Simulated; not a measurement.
# GdP: restoring forces

Aim: deform GdP (atom 1 (Gd) moved by (0.000, 0.000, 0.050) Å) and compute stress, forces and field gradients with LAPW, PAW and all-electron datasets made for the crystal.

Computed with an electronic-structure code (DFT PBE, scalar-relativistic, unless a step's input says otherwise).

1 further run of the same task is left out (set aside as unsound or not needed).

### 1 Starting point

Symmetry: Fm-3m, No. 225, cubic system. The conventional cell has a = 5.733 Å, b = 5.733 Å, c = 5.733 Å, α = 90.00°, β = 90.00°, γ = 90.00°. Gd (site symmetry m-3m) has 6 P at 2.87 Å as nearest neighbours. Around P (site symmetry m-3m) lie 6 Gd at 2.87 Å.

Structure file:

```cif
data_structure
_symmetry_space_group_name_H-M 'Fm-3m'
_symmetry_Int_Tables_number 225
_cell_length_a 5.7326
_cell_length_b 5.7326
_cell_length_c 5.7326
_cell_angle_alpha 90.000
_cell_angle_beta 90.000
_cell_angle_gamma 90.000
_cell_volume 188.39
loop_
_atom_site_label
_atom_site_type_symbol
_atom_site_symmetry_multiplicity
_atom_site_Wyckoff_symbol
_atom_site_fract_x
_atom_site_fract_y
_atom_site_fract_z
_atom_site_occupancy
Gd1 Gd 4 a 0.00000 0.00000 0.00000 1
P1 P 4 b 0.50000 0.00000 0.00000 1
```

The file gives the conventional cell by its symmetry; the runs use the cell typed in the input.

Atoms are numbered in the order of the input: Gd1, P2.

### 2 After the deformation

Space group Fm-3m before, I4mm after.

### 3 All-electron LAPW

Input file input.yaml:

```yaml
crystal:
  lattice:
    - [0.0, 2.8662871602, 2.8662871602]
    - [2.8662871602, 0.0, 2.8662871602]
    - [2.8662871602, 2.8662871602, 0.0]
  atoms:
    - { symbol: Gd, position: [0.0087220849, 0.0087220849, -0.0087220849], spin: 7.0 }
    - { symbol: P, position: [0.5, 0.5, 0.5] }
magnetization:
  spin_polarized: true
kpoints:
  mp_grid: { grid: [13, 13, 13] }
scf:
  occupations: { method: fermi_dirac, width: 0.08 }
hamiltonian:
  xc: pbe
  pseudopotentials: { kind: all_electron, lapw: { basis_error: 0.001 } }
output:
  forces: true
  stress: true
  eigenvalues: true
```

Run with:

```bash
> dft run input.yaml --threads 1 --pin off --max-ram 3072MiB --backend cpu --events-out ev --progress --plain --runs-dir out
```

Log:

```text
LAPW: plane waves up to 7.215 Å⁻¹, error target 1.0e-3 eV per atom; small_component_spin mean_spin; P in spheres of 1.190 Å, 13 of its electrons in bands, Dirac shells []; Gd in spheres of 1.626 Å, 34 of its electrons in bands, Dirac shells []
Engine: dft
Pseudopotentials: kind: all_electron
Pseudopotential: Gd, LAPW, valence charge 34, Koelling and Harmon's equation, gaussian nucleus
Pseudopotential: P, LAPW, valence charge 13, Koelling and Harmon's equation, gaussian nucleus
Functional definition: PBE
  parameter kappa = 0.804
  parameter beta = 0.06672455060314922
  exchange = pbe_x(kappa = kappa, mu = beta*pi^2/3)
  correlation = pbe_c(beta = beta)
Crystal: 2 atoms, lattice volume = 47.097 Å³
Basis set: ecut = 198.31735735453313 eV, 307 PW (Γ), exchange–correlation at level 2
Bands: 33, of which v1, the nominal top of the filled ones, is band 24 counted from 1 (23 counted from 0)
Symmetry: 8 space group operations
Space group: I4mm (ITA 107), of the structure as read, at distance tolerance 3.6e-5 Å
Magnetic group: BNS 107.227 (UNI 887), of the structure as read, at distance tolerance 3.6e-5 Å
k-points: 196 of 2197 (time reversal used)
Non-local potential: Gd, projectors of the file, none
Non-local potential: P, projectors of the file, none
Initial density: superposition of atomic densities (chi_scale 0.1, normalization cell, long waves kept (reshape's long-wave potential 0.00 eV rms))
Starting moments: Σ|m| = 7 μB on 1 of 2 sites
Initial wavefunctions: plane waves of lowest kinetic energy (no species holds an atomic orbital)
Functional: x = pbe(κ = 0.804, μ = 0.2195149727645171), c = pbe(β = 0.06672455060314922)
iter 1 solved again at ethr=2.70e-3 eV; its pass at ethr=1.00e-1 eV (dr2=1.27e0 eV) is discarded
SCF iter   1: F=—  HF=-316005.671048 eV  |F-HF|=—  |Δ(HF+E_count)|=         —  Δρ=1.95e-2 (↑1.62e-2 ↓1.95e-2)  dr2=1.27e0  dr2_m=1.30e-3  M=6.998 μB ∫|m|=7.112 μB  β_m=0.30  ethr=2.70e-3  ⟨swp⟩=2.0  Hψ=79627  notcnv=0
Mixer restart at iter 1: flushing history
preconditioner: auto → Kerker (q_TF=auto, 2.727 Å⁻¹)  [metal: Δε(μ)=0.052 eV  Ē_g=12.388 eV  σ=0.080 eV  W_gap=0.16  n_scr=14 (ndim 8)  ℏωp=24.8 eV  f_vac=0.000  D(μ)=0.09/eV (n_scr^D=0)]
spin=Collinear: Kerker preconditioning applied to the charge; magnetization (m = ρ↑ − ρ↓) channel mixes plain (no charge-response kernel on spin).
SCF iter   2: F=—  HF=-316005.531142 eV  |F-HF|=—  |Δ(HF+E_count)|=   1.40e-1  Δρ=1.46e-2 (↑1.21e-2 ↓1.46e-2)  dr2=7.11e-1  dr2_m=8.54e-4  M=6.996 μB ∫|m|=7.125 μB  β_m=0.54  ethr=2.70e-3  ⟨swp⟩=2.0  Hψ=38386  notcnv=0
SCF iter   3: F=—  HF=-316005.476893 eV  |F-HF|=—  |Δ(HF+E_count)|=   5.42e-2  Δρ=5.11e-3 (↑4.47e-3 ↓5.11e-3)  dr2=8.60e-2  dr2_m=7.03e-5  M=6.990 μB ∫|m|=7.142 μB  β_m=0.77  ethr=1.51e-3  ⟨swp⟩=2.0  Hψ=36548  notcnv=0
iter 4 solved again at ethr=1.49e-5 eV; its pass at ethr=1.83e-4 eV (dr2=7.01e-3 eV) is discarded
SCF iter   4: F=—  HF=-316005.527553 eV  |F-HF|=—  |Δ(HF+E_count)|=         —  Δρ=1.35e-3 (↑1.35e-3 ↓1.23e-3)  dr2=7.00e-3  dr2_m=6.90e-6  M=6.988 μB ∫|m|=7.144 μB  β_m=0.61  ethr=1.49e-5  ⟨swp⟩=2.0  Hψ=62044  notcnv=0
the basis was enlarged: its passes take 1.6 MiB over the memory plan, 2 of 2 planned eigensolver slots
SCF iter   5: F=—  HF=-316005.510761 eV  |F-HF|=—  |Δ(HF+E_count)|=   1.68e-2  Δρ=6.10e-4 (↑6.10e-4 ↓5.88e-4)  dr2=6.80e-4  dr2_m=1.54e-5  M=6.987 μB ∫|m|=7.140 μB  β_m=0.68  ethr=1.49e-5  ⟨swp⟩=2.0  Hψ=36324  notcnv=0
SCF iter   6: F=—  HF=-316005.511334 eV  |F-HF|=—  |Δ(HF+E_count)|=   5.73e-4  Δρ=2.15e-4 (↑2.15e-4 ↓2.09e-4)  dr2=8.43e-5  dr2_m=8.32e-7  M=6.987 μB ∫|m|=7.139 μB  β_m=0.78  ethr=1.45e-6  ⟨swp⟩=2.9  Hψ=37084  notcnv=0
SCF iter   7: F=—  HF=-316005.511382 eV  |F-HF|=—  |Δ(HF+E_count)|=   4.80e-5  Δρ=8.75e-5 (↑8.75e-5 ↓8.69e-5)  dr2=1.46e-5  dr2_m=2.93e-8  M=6.988 μB ∫|m|=7.139 μB  β_m=0.89  ethr=1.79e-7  ⟨swp⟩=2.9  Hψ=37075  notcnv=0
SCF iter   8: F=—  HF=-316005.511394 eV  |F-HF|=—  |Δ(HF+E_count)|=   1.24e-5  Δρ=1.95e-5 (↑1.90e-5 ↓1.95e-5)  dr2=6.53e-7  dr2_m=7.22e-10  M=6.988 μB ∫|m|=7.139 μB  β_m=0.92  ethr=3.12e-8  ⟨swp⟩=3.0  Hψ=37426  notcnv=0
SCF iter   9: F=—  HF=-316005.511395 eV  |F-HF|=—  |Δ(HF+E_count)|=   5.60e-7  Δρ=4.55e-6 (↑4.55e-6 ↓4.45e-6)  dr2=5.39e-8  dr2_m=6.05e-10  M=6.988 μB ∫|m|=7.139 μB  β_m=0.96  ethr=1.39e-9  ⟨swp⟩=3.0  Hψ=37758  notcnv=0
SCF iter  10: F=-316005.511395 eV  HF=-316005.511395 eV  |F-HF|=7.33e-9  |Δ(HF+E_count)|=   2.81e-8  Δρ=1.76e-6 (↑1.54e-6 ↓1.76e-6)  dr2=1.06e-8  dr2_m=1.89e-11  M=6.988 μB ∫|m|=7.139 μB  ethr=1.15e-10  ⟨swp⟩=2.8  Hψ=37175  notcnv=0
SCF 1 converged in 10 iterations: F = -316005.511395 eV  dr2 = 1.06e-8
SCF converged after 10 iterations
Magnetization: 6.9875 μB (26.9938 up, 20.0062 down)
Absolute magnetization: 7.1386 μB (∫|ρ↑−ρ↓|)
Spin contamination: 0.0292 ħ² per cell (⟨S²⟩ above its minimum at these occupations)
Per-site moments (μB) at R_I (Å): [(7.007261156000574, 1.6261475404947947), (-0.0683237058055477, 1.190139577821168)]
Free energy (F): -316005.511395 eV
Harris-Foulkes:  -316005.511395 eV  (|F-HF|=7.33e-9)
Internal energy: -316005.507398 eV  (E = F + TS)
E sigma→0 (E₀):  -316005.509396 eV
Entropy (-TS):   -0.003996 eV (-1.998 meV/atom)
Fermi energy:    12.847471 eV
--- Per-component energies (eV) ---
  E_band       = -3713.987211
  E_kinetic    = 342717.862858
  E_xc         = -7437.720721
  E_electrostatic = -651285.649535  (all electrons and nuclei)
  E_smearing   = -0.003996  (= −TS)
  E_closure    = 0.000000  (closes the sum)
  E_atoms      = -315982.803077  (free atoms, spherical and without spin; not in F)
  Σ components = -316005.511395   (vs F -316005.511395, Δ=0.00e0)
  Basis errors (estimates in eV, not in F): energy 3.7e-4 per atom: plane waves 3.2e-4 (1.8e-4 summed), levels above the bands 3.8e-47, relativity 1.3e-7, radial functions 4.8e-5, core shells 6.6e-8; eigenvalues (radial functions only) 1.8e-6; not estimated: angular momenta, meshes, grids; target (lapw.basis_error) 1.0e-3; muffin-tin radii P 1.190 Å, Gd 1.626 Å
--- Forces (eV/Å), atoms counted from 1 ---
  atom   1  Gd     0.00000000     0.00000000    -0.21906646
  atom   2  P      0.00000000     0.00000000     0.21905941
  max |Σ_I F_I| component: 7.05e-6 eV/Å
--- Stress (GPa, compression-positive) ---
       -0.012796       0.000000       0.000000
        0.000000      -0.012796       0.000000
        0.000000       0.000000       0.236977
  P = ⅓ Tr σ = 0.0705 GPa (0.705 kbar)
--- Band table (eV; the first three rows and the last of 392) ---
  k-point 0 ↑: bands = ["-258.5295", "-258.5295", "-258.5289", "-154.1128", "-130.0721", "-130.0718", "-130.0718", "-130.0328", "-130.0323", "-104.5821", "-104.5821", "-104.5817", "-31.6749", "-8.9936", "-8.9925", "-8.9925", "2.5864", "8.6925", "8.6925", "8.6927", "8.7496", "8.8320", "8.8320", "8.8321", "13.4651", "13.4651", "13.4741", "14.1547", "14.1990", "14.1990", "14.9281", "14.9700", "16.9753"]
  k-point 1 ↑: bands = ["-258.5295", "-258.5295", "-258.5289", "-154.1128", "-130.0721", "-130.0718", "-130.0718", "-130.0328", "-130.0323", "-104.5821", "-104.5821", "-104.5817", "-31.6741", "-9.0105", "-8.9948", "-8.9941", "2.6626", "8.6892", "8.6973", "8.6975", "8.7516", "8.8284", "8.8284", "8.8322", "12.8181", "13.0313", "13.0694", "14.3039", "14.3242", "14.4773", "15.4498", "15.4787", "17.3578"]
  k-point 2 ↑: bands = ["-258.5295", "-258.5295", "-258.5289", "-154.1128", "-130.0721", "-130.0718", "-130.0718", "-130.0328", "-130.0323", "-104.5821", "-104.5821", "-104.5817", "-31.6719", "-9.0588", "-8.9994", "-8.9987", "2.8808", "8.6802", "8.7116", "8.7118", "8.7570", "8.8186", "8.8186", "8.8326", "11.8416", "12.3578", "12.3726", "14.6177", "14.6249", "14.7486", "16.4515", "16.4683", "18.2464"]
  k-point 195 ↓: bands = ["-252.5622", "-252.5622", "-252.5619", "-154.1281", "-124.1480", "-124.1478", "-124.1478", "-124.1457", "-124.1455", "-104.6023", "-104.6023", "-104.6019", "-28.5818", "-7.0658", "-6.8869", "-6.8721", "3.5537", "10.8258", "11.7854", "12.0418", "12.9440", "13.9625", "13.9777", "14.0091", "14.0101", "14.0430", "14.4004", "14.4881", "17.1434", "17.9894", "18.8713", "18.8963", "19.8478"]
```

Run time: 2 min. Hardware: 1 thread, shared host.

Read from it: pressure 0.07 GPa; no gap; largest force 0.219 eV/Å; spin moments Gd1 7.01, P2 -0.07 μB.

### 4 PAW with frozen cores

Edit input.yaml of step 3 so:

```diff
@@ -16,3 +16,3 @@
   xc: pbe
-  pseudopotentials: { kind: all_electron, lapw: { basis_error: 0.001 } }
+  pseudopotentials: { kind: paw }
 output:
@@ -21 +21,2 @@
   eigenvalues: true
+  efg: { contact_densities: true }
```

Run with:

```bash
> dft run input.yaml --threads 1 --pin off --max-ram 3072MiB --backend cpu --events-out ev --progress --plain --runs-dir out
```

Log:

```text
Gd: output.efg is read without spin–orbit coupling, which moves field gradients at and beside such atoms by some per cent and up to a factor of two; PAW files take it under magnetization.noncollinear and magnetization.spin_orbit
[... 1 set-up line as earlier in the session ...]
Pseudopotentials: kind: paw
Pseudopotential: Gd, paw, valence charge 18, recommended cutoff 420 eV (normal)
Pseudopotential: P, paw, valence charge 5, recommended cutoff 420 eV (normal)
[... 5 set-up lines as earlier in the session ...]
Crystal: 2 atoms, lattice volume = 47.097 Å³
Basis set: ecut = 420 eV, 941 PW (Γ), exchange–correlation on 60×60×60 points (8 copies of the dense FFT grid, shifted against one another)
Bands: 19, of which v1, the nominal top of the filled ones, is band 12 counted from 1 (11 counted from 0)
[... 2 set-up lines as earlier in the session ...]
Magnetic group: BNS 107.227 (UNI 887), of the structure as read, at distance tolerance 3.6e-5 Å
k-points: 196 of 2197 (time reversal used)
Non-local potential: Gd, projectors of the file, l = 0: 3, l = 1: 2, l = 2: 2, l = 3: 3
Non-local potential: P, projectors of the file, l = 0: 2, l = 1: 2, l = 2: 2
PAW form: soft (Blöchl's): semilocal exchange-correlation on the pseudo side does not see the compensation charge
PAW one-centre angular grid: Gd, 590 points (default); XC on 64 Gauss nodes
PAW one-centre angular grid: P, 110 points (default); XC on 64 Gauss nodes
[... 1 set-up line as earlier in the session ...]
Starting moments: Σ|m| = 7 μB on 1 of 2 sites
Initial wavefunctions: pseudopotential atomic-orbital guess
[... 1 set-up line as earlier in the session ...]
iter 1 solved again at ethr=1.58e-3 eV; its pass at ethr=3.10e-3 eV (dr2=3.64e-1 eV) is discarded
SCF iter   1: F=—  HF=-10090.812351 eV  |F-HF|=—  |Δ(HF+E_count)|=         —  Δρ=2.89e-2 (↑1.76e-2 ↓2.89e-2)  dr2=3.63e-1  dr2_m=1.61e-1  M=6.957 μB ∫|m|=6.995 μB  β_m=0.30  ethr=1.58e-3  ⟨swp⟩=1.0  Hψ=46748  notcnv=0
Mixer restart at iter 1: flushing history
preconditioner: auto → Kerker (q_TF=auto, 2.421 Å⁻¹)  [metal: Δε(μ)=0.063 eV  Ē_g=11.177 eV  σ=0.080 eV  W_gap=0.19  n_scr=14 (ndim 8)  ℏωp=24.8 eV  f_vac=0.000  D(μ)=0.39/eV (n_scr^D=0)]
spin=Collinear: Kerker preconditioning applied to the charge; magnetization (m = ρ↑ − ρ↓) channel mixes plain (no charge-response kernel on spin).
SCF iter   2: F=—  HF=-10090.898310 eV  |F-HF|=—  |Δ(HF+E_count)|=   8.60e-2  Δρ=2.42e-2 (↑1.33e-2 ↓2.42e-2)  dr2=2.50e-1  dr2_m=1.04e-1  M=6.969 μB ∫|m|=7.021 μB  β_m=0.52  ethr=1.58e-3  ⟨swp⟩=1.4  Hψ=7762  notcnv=0
SCF iter   3: F=—  HF=-10091.140548 eV  |F-HF|=—  |Δ(HF+E_count)|=   2.42e-1  Δρ=5.71e-3 (↑2.75e-3 ↓5.71e-3)  dr2=1.35e-2  dr2_m=5.45e-3  M=6.988 μB ∫|m|=7.108 μB  β_m=0.69  ethr=1.09e-3  ⟨swp⟩=3.0  Hψ=15308  notcnv=0
SCF iter   4: F=—  HF=-10091.151288 eV  |F-HF|=—  |Δ(HF+E_count)|=   1.07e-2  Δρ=1.82e-3 (↑1.82e-3 ↓8.76e-4)  dr2=3.28e-3  dr2_m=3.17e-4  M=6.988 μB ∫|m|=7.139 μB  β_m=0.62  ethr=5.88e-5  ⟨swp⟩=2.5  Hψ=17297  notcnv=0
SCF iter   5: F=—  HF=-10091.150606 eV  |F-HF|=—  |Δ(HF+E_count)|=         —  Δρ=5.11e-4 (↑3.88e-4 ↓5.11e-4)  dr2=4.22e-4  dr2_m=1.51e-5  M=6.988 μB ∫|m|=7.139 μB  β_m=0.62  ethr=1.43e-5  ⟨swp⟩=2.0  Hψ=12942  notcnv=0
Mixer restart at iter 5: flushing history
SCF iter   6: F=—  HF=-10091.150636 eV  |F-HF|=—  |Δ(HF+E_count)|=   2.97e-5  Δρ=3.35e-4 (↑3.35e-4 ↓2.63e-4)  dr2=9.28e-5  dr2_m=3.89e-6  M=6.988 μB ∫|m|=7.139 μB  β_m=0.77  ethr=1.83e-6  ⟨swp⟩=2.3  Hψ=11853  notcnv=0
SCF iter   7: F=—  HF=-10091.150755 eV  |F-HF|=—  |Δ(HF+E_count)|=   1.19e-4  Δρ=1.19e-4 (↑1.05e-4 ↓1.19e-4)  dr2=1.55e-5  dr2_m=1.68e-6  M=6.988 μB ∫|m|=7.140 μB  β_m=0.80  ethr=4.04e-7  ⟨swp⟩=2.0  Hψ=12957  notcnv=0
SCF iter   8: F=—  HF=-10091.150763 eV  |F-HF|=—  |Δ(HF+E_count)|=   8.82e-6  Δρ=1.03e-4 (↑2.54e-5 ↓1.03e-4)  dr2=7.73e-6  dr2_m=8.03e-7  M=6.988 μB ∫|m|=7.140 μB  β_m=0.90  ethr=6.73e-8  ⟨swp⟩=2.0  Hψ=12009  notcnv=0
SCF iter   9: F=—  HF=-10091.150764 eV  |F-HF|=—  |Δ(HF+E_count)|=   3.97e-7  Δρ=9.46e-6 (↑4.74e-6 ↓9.46e-6)  dr2=4.09e-8  dr2_m=1.12e-8  M=6.988 μB ∫|m|=7.139 μB  β_m=0.93  ethr=3.36e-8  ⟨swp⟩=2.0  Hψ=11927  notcnv=0
SCF iter  10: F=-10091.150764 eV  HF=-10091.150764 eV  |F-HF|=1.51e-9  |Δ(HF+E_count)|=   7.11e-8  Δρ=2.28e-6 (↑2.02e-6 ↓2.28e-6)  dr2=1.39e-8  dr2_m=6.02e-11  M=6.988 μB ∫|m|=7.139 μB  ethr=1.78e-10  ⟨swp⟩=4.6  Hψ=35344  notcnv=0
SCF 1 converged in 10 iterations: F = -10091.150764 eV  dr2 = 1.39e-8
SCF converged after 10 iterations
Magnetization: 6.9876 μB (14.9938 up, 8.0062 down)
Absolute magnetization: 7.1394 μB (∫|ρ↑−ρ↓|, with the PAW one-centre terms)
Spin contamination: 0.0295 ħ² per cell (⟨S²⟩ above its minimum at these occupations)
Per-site moments (μB) at R_I (Å): [(6.927232466052129, 1.1617184536162886), (-0.07253197791784563, 1.1617184536162886)]
Free energy (F): -10091.150764 eV
Harris-Foulkes:  -10091.150764 eV  (|F-HF|=1.51e-9)
Internal energy: -10091.146768 eV  (E = F + TS)
E sigma→0 (E₀):  -10091.148766 eV
Entropy (-TS):   -0.003996 eV (-1.998 meV/atom)
Fermi energy:    11.034779 eV
--- Per-component energies (eV) ---
  E_band       = -15.624762
  E_kinetic    = 474.177884
  E_local      = -2248.275535  (includes V_loc(G=0)·N_el)
  E_nonlocal   = 321.974859
  E_hartree    = 931.359157
  E_xc         = -296.249224
  E_vxc        = -315.602346  (∫ρ·V_xc dr)
  E_paw        = -7018.255602  (= ΣΔE_a)
  E_vpaw       = -110.619019  (= ΣTr[D̂ρ^β])
  E_aug_tail   = 0.000003  (compensation charges beyond the density's cutoff)
  E_ewald      = -2255.878312
  E_smearing   = -0.003996  (= −TS)
  E_closure    = 0.000000  (closes the sum)
  Σ components = -10091.150764   (vs F -10091.150764, Δ=0.00e0)
--- Forces (eV/Å), atoms counted from 1 ---
  atom   1  Gd     0.00000000     0.00000000    -0.21916079
  atom   2  P     -0.00000000     0.00000000     0.21916569
  max |Σ_I F_I| component: 4.89e-6 eV/Å
--- Stress (GPa, compression-positive) ---
       -0.007775       0.000000       0.000000
        0.000000      -0.007775       0.000000
        0.000000       0.000000       0.242217
  P = ⅓ Tr σ = 0.0756 GPa (0.756 kbar)
--- PAW observables at the nuclei: V_zz in 10²¹ V/m², potentials from the cell's mean, atoms counted from 1 ---
  atom   1  Gd V_zz =    -0.152664   η = 0.0000   by run symmetry: allowed
            electrostatic potential = -11775.660140 V   contact ρ = 3982644.569754 e/Å³   contact ρ_s (e/Å³): all electrons +6.036964, valence +77.144439
  atom   2  P  V_zz =    -0.053135   η = 0.0000   by run symmetry: allowed
            electrostatic potential = -1499.759097 V   contact ρ = 16019.532794 e/Å³   contact ρ_s (e/Å³): all electrons -0.585881, valence -0.541936
--- Band table (eV; the first three rows and the last of 392) ---
  k-point 0 ↑: bands = ["-33.4849", "-10.8043", "-10.8032", "-10.8032", "0.7742", "6.8752", "6.8752", "6.8754", "6.9314", "7.0141", "7.0141", "7.0142", "11.6531", "11.6531", "11.6623", "12.3396", "12.3841", "12.3841", "13.1123"]
  k-point 1 ↑: bands = ["-33.4841", "-10.8213", "-10.8056", "-10.8049", "0.8504", "6.8719", "6.8800", "6.8802", "6.9333", "7.0104", "7.0105", "7.0143", "11.0056", "11.2186", "11.2568", "12.4889", "12.5092", "12.6629", "13.6348"]
  k-point 2 ↑: bands = ["-33.4819", "-10.8696", "-10.8102", "-10.8095", "1.0687", "6.8630", "6.8943", "6.8945", "6.9388", "7.0007", "7.0007", "7.0147", "10.0290", "10.5446", "10.5594", "12.8025", "12.8097", "12.9345", "14.6372"]
  k-point 195 ↓: bands = ["-30.4019", "-8.8778", "-8.6988", "-8.6841", "1.7421", "9.0133", "9.9734", "10.2296", "11.1324", "12.1461", "12.1618", "12.1929", "12.1939", "12.2265", "12.5843", "12.6722", "15.3318", "16.1747", "17.0598"]
```

It took 33 s on 1 thread, shared host.

Read from it: pressure 0.08 GPa; no gap; largest force 0.219 eV/Å; spin moments Gd1 6.93, P2 -0.07 μB.

(Part 1 of 2 ends here.)
